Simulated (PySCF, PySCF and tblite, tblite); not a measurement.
# C7H13Cl: a path driven as ring inversion, and NMR exchange, part 4 of 4

PySCF and tblite. Atoms count from 0. The steps go on from the part before.

## 22. Single-point energy, saddle of leg 2: PBE0/pcseg-1

The job: settings as JSON, then the geometry in Å.

```
{"job": {"kind": "sp", "xc": "PBE0", "basis": "pcseg-1", "pop": false}, "charge": 0, "multiplicity": 1}
C     -2.128007     0.180550    -0.180370
C     -0.904648     0.215768     0.734450
C     -0.229387    -1.175266     0.779498
C      1.269278    -1.125765     0.496996
C      1.535469    -0.467341    -0.855142
C      0.849390     0.907805    -0.975367
C      0.123006     1.269606     0.311524
Cl    -0.656631     2.871477     0.115239
H     -1.848710    -0.095000    -1.194306
H     -2.839673    -0.553147     0.191240
H     -2.618542     1.149873    -0.206997
H     -1.249357     0.485876     1.738317
H     -0.693218    -1.816642     0.027757
H     -0.400725    -1.638202     1.752288
H      1.787544    -0.584693     1.290066
H      1.666286    -2.142919     0.485779
H      1.165497    -1.127908    -1.641184
H      2.611787    -0.362842    -0.998433
H      1.584541     1.684001    -1.193519
H      0.131929     0.904815    -1.796276
H      0.844171     1.419954     1.118440
```

What it wrote:

```text
coarse grid: 17288 points
cycle   1  E = -734.1234207465  dE =  8.484e-01  |g| = 3.900e-01  |ddm| = 4.451e+00
cycle   2  E = -734.1210808359  dE =  2.340e-03  |g| = 4.214e-01  |ddm| = 8.663e-01
cycle   3  E = -734.1667574240  dE = -4.568e-02  |g| = 3.989e-02  |ddm| = 4.406e-01
cycle   4  E = -734.1671000243  dE = -3.426e-04  |g| = 1.530e-02  |ddm| = 7.563e-02
cycle   5  E = -734.1671600440  dE = -6.002e-05  |g| = 3.998e-03  |ddm| = 2.522e-02
cycle   6  E = -734.1671638796  dE = -3.836e-06  |g| = 8.129e-04  |ddm| = 4.813e-03
final grid: 160040 points
cycle   7  E = -734.2193870587  dE = -5.650e-05  |g| = 9.174e-03  |ddm| = 4.323e-02
cycle   8  E = -734.2193745663  dE =  1.249e-05  |g| = 1.160e-02  |ddm| = 2.106e-02
cycle   9  E = -734.2194091168  dE = -3.455e-05  |g| = 1.162e-03  |ddm| = 1.343e-02
cycle  10  E = -734.2194094526  dE = -3.358e-07  |g| = 2.840e-04  |ddm| = 2.055e-03
cycle  11  E = -734.2194094719  dE = -1.936e-08  |g| = 6.069e-05  |ddm| = 3.417e-04
cycle  12  E = -734.2194094728  dE = -8.586e-10  |g| = 1.990e-05  |ddm| = 1.002e-04
converged SCF energy = -734.2194094728
```

Run time: 15 s. Hardware: 1 thread of Arm Neoverse V1, shared host; peak memory 0.71 GiB.

Key values: HOMO -8.13 eV, LUMO 0.74 eV; dipole 2.42 D.

**Single-point energy, minimum 2: PBE0/pcseg-1**

The job: settings as JSON, then the geometry in Å.

```
{"job": {"kind": "sp", "xc": "PBE0", "basis": "pcseg-1", "pop": false}, "charge": 0, "multiplicity": 1}
C     -1.975526     0.055918    -0.315610
C     -0.923801     0.201692     0.783229
C     -0.172786    -1.124732     1.039341
C      1.249451    -1.130440     0.471735
C      1.286277    -0.467998    -0.900684
C      0.889693     1.014492    -0.807679
C      0.099313     1.291215     0.467458
Cl    -0.706839     2.886380     0.328540
H     -1.538435    -0.309957    -1.239784
H     -2.744128    -0.645215     0.001918
H     -2.449615     1.014495    -0.511576
H     -1.448076     0.496197     1.698729
H     -0.740923    -1.936870     0.583360
H     -0.124962    -1.323535     2.111246
H      1.929168    -0.605177     1.145270
H      1.600503    -2.161146     0.394906
H      0.601864    -1.001604    -1.562122
H      2.285601    -0.554367    -1.329385
H      1.779216     1.646881    -0.808492
H      0.290067     1.296413    -1.673567
H      0.775438     1.400351     1.319217
```

What it wrote:

```text
coarse grid: 17288 points
cycle   1  E = -734.1230960681  dE =  8.503e-01  |g| = 3.911e-01  |ddm| = 4.441e+00
cycle   2  E = -734.1200201068  dE =  3.076e-03  |g| = 4.260e-01  |ddm| = 8.718e-01
cycle   3  E = -734.1666096188  dE = -4.659e-02  |g| = 4.089e-02  |ddm| = 4.489e-01
cycle   4  E = -734.1669719509  dE = -3.623e-04  |g| = 1.508e-02  |ddm| = 7.823e-02
cycle   5  E = -734.1670302466  dE = -5.830e-05  |g| = 4.139e-03  |ddm| = 2.584e-02
cycle   6  E = -734.1670343692  dE = -4.123e-06  |g| = 9.242e-04  |ddm| = 5.081e-03
final grid: 160040 points
cycle   7  E = -734.2205782455  dE = -7.023e-05  |g| = 9.154e-03  |ddm| = 4.738e-02
cycle   8  E = -734.2205678002  dE =  1.045e-05  |g| = 1.126e-02  |ddm| = 2.000e-02
cycle   9  E = -734.2206002420  dE = -3.244e-05  |g| = 1.221e-03  |ddm| = 1.272e-02
cycle  10  E = -734.2206006023  dE = -3.604e-07  |g| = 3.194e-04  |ddm| = 2.193e-03
cycle  11  E = -734.2206006269  dE = -2.455e-08  |g| = 7.117e-05  |ddm| = 3.996e-04
cycle  12  E = -734.2206006281  dE = -1.186e-09  |g| = 2.135e-05  |ddm| = 1.147e-04
cycle  13  E = -734.2206006282  dE = -1.182e-10  |g| = 3.826e-06  |ddm| = 3.253e-05
converged SCF energy = -734.2206006282
```

Run time: 16 s. Hardware: 1 thread of Arm Neoverse V1, shared host; peak memory 0.67 GiB.

In short: HOMO -8.13 eV, LUMO 0.75 eV; dipole 2.42 D.

## 23. Second level: PBE0/pcseg-1 + D3(BJ)

The job: settings as JSON, then the geometry in Å.

```
{"job": {"smiles": "C[C@H]1CCCC[C@H]1Cl", "charge": 0, "mult": 1, "motion": "ring", "what": "6-membered ring", "atoms": [1, 2, 3, 4, 5, 6], "ring": [1, 2, 3, 4, 5, 6], "study": "path", "level": {"kind": "nmr", "xc": "PBE0", "basis": "pcseg-1", "wide": true}, "fields": [100, 300, 360], "first": 5, "seed": 404, "kind": "pathvar"}, "charge": 0, "multiplicity": 1}
C     -2.306138     0.316444     0.762387
C     -0.786055     0.217898     0.671960
C     -0.335550    -1.207818     0.351353
C      1.186762    -1.300087     0.308609
C      1.745238    -0.340535    -0.737038
C      1.306618     1.090292    -0.437649
C     -0.210566     1.198551    -0.349995
Cl    -0.912821     0.903162    -1.973569
H     -2.762800     0.030543    -0.181716
H     -2.678831    -0.346148     1.539825
H     -2.611547     1.333516     0.999547
H     -0.361530     0.506523     1.642014
H     -0.746220    -1.502733    -0.615857
H     -0.730564    -1.889882     1.106603
H      1.595572    -1.048394     1.290740
H      1.488587    -2.322035     0.072228
H      1.379618    -0.628107    -1.724242
H      2.835401    -0.391868    -0.752934
H      1.722619     1.409329     0.521844
H      1.679886     1.766835    -1.208975
H     -0.506599     2.221456    -0.098186
```

What it wrote:

```text
stationary points (kcal/mol above the start)
  n  kind          group   xTB      DFT    lowest mode
  0  minimum      C1       0.00     0.00     116.3
  1  saddle       C1      10.85    12.73    -209.8
  2  intermediate C1       6.01     7.97      72.7
  3  saddle       C1       6.92     8.58     -76.9
  4  intermediate C1       6.24     7.69     112.9
  5  saddle       C1      11.21    11.57    -204.5
  6  minimum      C1       1.14     1.05     116.2

GFN2-xTB energies: T/K, barrier G, reaction G (kcal/mol), k forward, k back (1/s)
 150.00    11.31     1.27    8.9e-05    0.00632
 200.00    11.31     1.26       1.42         34
 250.00    11.33     1.25        464   5.79e+03
 298.15    11.37     1.25   1.93e+04   1.58e+05
 350.00    11.44     1.24   3.37e+05   1.99e+06
 400.00    11.52     1.23    2.6e+06   1.22e+07
 500.00    11.73     1.21   4.47e+07   1.51e+08

PBE0/pcSseg-1 + D3(BJ) energies: T/K, barrier G, reaction G (kcal/mol), k forward, k back (1/s)
 150.00    12.69     1.46   9.43e-07   0.000126
 200.00    12.72     1.45     0.0467        1.8
 250.00    12.77     1.44       30.3        551
 298.15    12.83     1.43   1.96e+03    2.2e+04
 350.00    12.93     1.42    4.8e+04   3.71e+05
 400.00    13.03     1.41   4.73e+05    2.8e+06
 500.00    13.30     1.39   1.14e+07   4.64e+07

PBE0/pcseg-1 + D3(BJ) energies: T/K, barrier G, reaction G (kcal/mol), k forward, k back (1/s)
 150.00    12.68     1.18   1.02e-06    5.3e-05
 200.00    12.70     1.17     0.0509      0.964
 250.00    12.75     1.16       33.1        341
 298.15    12.82     1.15   2.14e+03   1.49e+04
 350.00    12.91     1.14   5.22e+04   2.69e+05
 400.00    13.02     1.13   5.13e+05   2.13e+06
 500.00    13.28     1.11   1.23e+07   3.77e+07
```

Run time: 7 min. Hardware: 1 thread of Arm Neoverse V1, shared host; peak memory 1 GiB. This counts the runs that the step sums up.

Barriers by level (kcal/mol; entropies in cal/(mol K)). Zero-point and thermal terms come from xTB in every row. ΔG‡ leaves symmetry out; the rate counts one path and all 3 saddles; effective ΔG‡, where given, is the barrier that would give that rate by Eyring's equation alone:

| level | ΔE‡ | with zero-point | ΔH‡ | ΔS‡ | ΔG‡ (298 K) | ΔE of reaction | k at 298 K (1/s) | effective ΔG‡ |
| --- | --- | --- | --- | --- | --- | --- | --- | --- |
| GFN2-xTB | 11.21 | 11.38 | 11.20 | -0.6 | 11.37 | 1.14 | 1.9e+04 | 11.61 |
| PBE0/pcSseg-1 + D3(BJ) | 12.75 | 12.74 | 12.51 | -1.1 | 12.83 | 1.33 | 2e+03 | 12.96 |
| PBE0/pcseg-1 + D3(BJ) | 12.73 | 12.72 | 12.49 | -1.1 | 12.82 | 1.05 | 2.1e+03 | 12.91 |

## 24. Results

What follows sums up all 4 parts.

| quantity | value |
| --- | --- |
| barrier (PBE0/pcSseg-1 + D3(BJ)) | ΔE‡ 12.8, ΔG‡(298 K) 12.8 kcal/mol |
| barrier (GFN2-xTB) | ΔE‡ 11.2 kcal/mol |
| rate at 298 K | 2e+03 s⁻¹ |
| end of the path | 1.3 kcal/mol from the start |
| stages that failed or stayed incomplete | 1 |

In words: The barrier is 12.8 kcal/mol at the DFT level (xTB: 11.2); with thermal terms and the count of paths the DFT value gives a rate of 2e+03 s⁻¹ at 298 K. An error of 1.4 kcal/mol changes that rate tenfold. It was not proven that each saddle links the two ends.
